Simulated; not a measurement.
# CdH3NO: rigid scan of one bond length from a Python script

How does the energy of CdH3NO change as one bond is stretched? Aim: a rigid scan of one bond length, for CdH3NO, run from a script. SMILES: [NH2][Cd][OH].

Program: the Python package of the program. Level of theory: MP2/def2-SVP. These are calculated values, not measurements.

## Step 1: Starting point

Bond lengths: N1–Cd2 2.048 Å, Cd2–O3 1.622 Å, N1–H4 1.102 Å, N1–H5 1.026 Å, O3–H6 0.990 Å. Angles: N1–Cd2–O3 129.7°, Cd2–N1–H4 85.6°, Cd2–N1–H5 78.2°, H4–N1–H5 108.2°, Cd2–O3–H6 102.1°.

cdh3no.xyz, read by the script:

```xyz
6

N    -1.03570    0.15900   -1.09480
Cd    0.47900   -0.91300   -0.22890
O     1.43990   -0.52470    1.01830
H    -0.37150    1.03060   -0.97910
H    -1.43440   -0.06400   -0.17630
H     0.96460    0.24810    1.41470
```

## Step 2: The script

File scan.py:

```python
# -*- coding: utf-8 -*-
'''Potential curve of CdH3NO along one bond.'''

import dft as az
import numpy as np


def main():
    mol = az.Crystal.molecule_from_extxyz('cdh3no.xyz')

    symbols = [site.symbol for site in mol.cartesian_sites]
    start = np.array([site.position_ang for site in mol.cartesian_sites])
    axis = (start[3] - start[0]) / np.linalg.norm(start[3] - start[0])
    moving = [3]
    lengths, energies = [0.97, 1.014, 1.058, 1.102, 1.146, 1.19, 1.234, 1.3], []
    for length in lengths:
        xyz = start.copy()
        xyz[moving] += (length - np.linalg.norm(start[3] - start[0])) * axis
        point = az.Crystal.molecule()
        for symbol, place in zip(symbols, xyz):
            point = point.atom(symbol, place.tolist())
        job = (
            point.calculation()
            .basis(gaussian='def2-SVP')
            .correlation('MP2')
        )
        rep = job.run(threads=1).report
        energies.append(rep['free_energy_ev'])
        print(f'r = {length:6.3f} A  E = {energies[-1]:.5f} eV  <S^2> = {abs(rep["mean_field"]["state"]["spin_squared"]):.3f}')

    # quartic fit about the minimum
    fit = np.polynomial.Polynomial.fit(lengths, np.array(energies) - min(energies), 4).convert()
    roots = [r.real for r in fit.deriv().roots() if abs(r.imag) < 1e-9 and fit.deriv(2)(r.real) > 0]
    r_e = min(roots, key=lambda r: abs(r - lengths[int(np.argmin(energies))]))
    print(f'minimum of the fit at {r_e:.4f} A, force constant {fit.deriv(2)(r_e):.2f} eV/A^2')


if __name__ == '__main__':
    main()
```

## Step 3: What the engine is handed

The engine receives this input (first run):

```yaml
crystal:
  periodic: [false, false, false]
  atoms:
    - { symbol: "N", position_ang: [-1.0357, 0.159, -1.0948] }
    - { symbol: Cd, position_ang: [0.479, -0.913, -0.2289] }
    - { symbol: O, position_ang: [1.4399, -0.5247, 1.0183] }
    - { symbol: H, position_ang: [-0.45101858761149194, 0.9262513083978073, -0.9929517021780331] }
    - { symbol: H, position_ang: [-1.4344, -0.064, -0.1763] }
    - { symbol: H, position_ang: [0.9646, 0.2481, 1.4147] }
basis:
  gaussian:
    orbitals: def2-SVP
correlation:
  method: mp2
```

## Step 4: Launch

On the command line:

```sh
$ python scan.py
```

The program printed:

```text
r =  0.970 A  E = -8118.55436 eV  <S^2> = 0.000
r =  1.014 A  E = -8118.62895 eV  <S^2> = 0.000
r =  1.058 A  E = -8118.61338 eV  <S^2> = 0.000
r =  1.102 A  E = -8118.52998 eV  <S^2> = 0.000
r =  1.146 A  E = -8118.39611 eV  <S^2> = 0.000
r =  1.190 A  E = -8118.22527 eV  <S^2> = 0.000
r =  1.234 A  E = -8118.02796 eV  <S^2> = 0.000
r =  1.300 A  E = -8117.69974 eV  <S^2> = 0.000
minimum of the fit at 1.0273 A, force constant 42.52 eV/A^2
```

Run time: 7.1 s. Hardware: 1 thread of Arm Neoverse V2, shared host; peak memory 0.19 GiB.

## Step 5: Inputs of later runs

The engine's inputs for some of the other runs:

Run 3, against run 1:

```diff
@@ -7 +7 @@
-    - { symbol: H, position_ang: [-0.45101858761149194, 0.9262513083978073, -0.9929517021780331] }
+    - { symbol: H, position_ang: [-0.39797532545665815, 0.995857612664825, -0.983711856602432] }
```

Run 6, against run 1:

```diff
@@ -7 +7 @@
-    - { symbol: H, position_ang: [-0.45101858761149194, 0.9262513083978073, -0.9929517021780331] }
+    - { symbol: H, position_ang: [-0.3184104322244076, 1.1002670690653513, -0.9698520882390304] }
```

Run 7, against run 1:

```diff
@@ -7 +7 @@
-    - { symbol: H, position_ang: [-0.45101858761149194, 0.9262513083978073, -0.9929517021780331] }
+    - { symbol: H, position_ang: [-0.29188880114699073, 1.1350702211988601, -0.9652321654512298] }
```

## Step 6: What each run gave

One row for each of the 8 runs:

```csv
run,distance (Å),energy from run 2 (eV),iterations in all,CPU time (s)
1,0.97,0.0746,14,0.83
2,1.01,0.0000,14,0.79
3,1.06,0.0156,14,0.83
4,1.10,0.0990,14,0.78
5,1.15,0.2328,14,0.85
6,1.19,0.4037,14,0.78
7,1.23,0.6010,14,0.85
8,1.30,0.9292,16,0.83
```

## Step 7: What came out

| quantity | value |
| --- | --- |
| bond length at the fit's minimum | 1.0273 Å |
| runs compared | 8 |
| range of energy | 0.929 eV |
| lowest point, distance (Å) | 1.01 |

In words: The lowest point, at 1.01, lies inside the range. The ends stand 0.0746 and 0.929 eV above it. The distance scanned is the script's pair 0, 3. The rest of the molecule is held rigid at a force-field or estimated start geometry, and the basis set is modest; single-reference methods fail as a bond breaks. def2 sets replace the cores of elements past krypton by effective core potentials. The orbitals are restricted, so S² is zero by construction. S² is that of the Hartree-Fock reference.
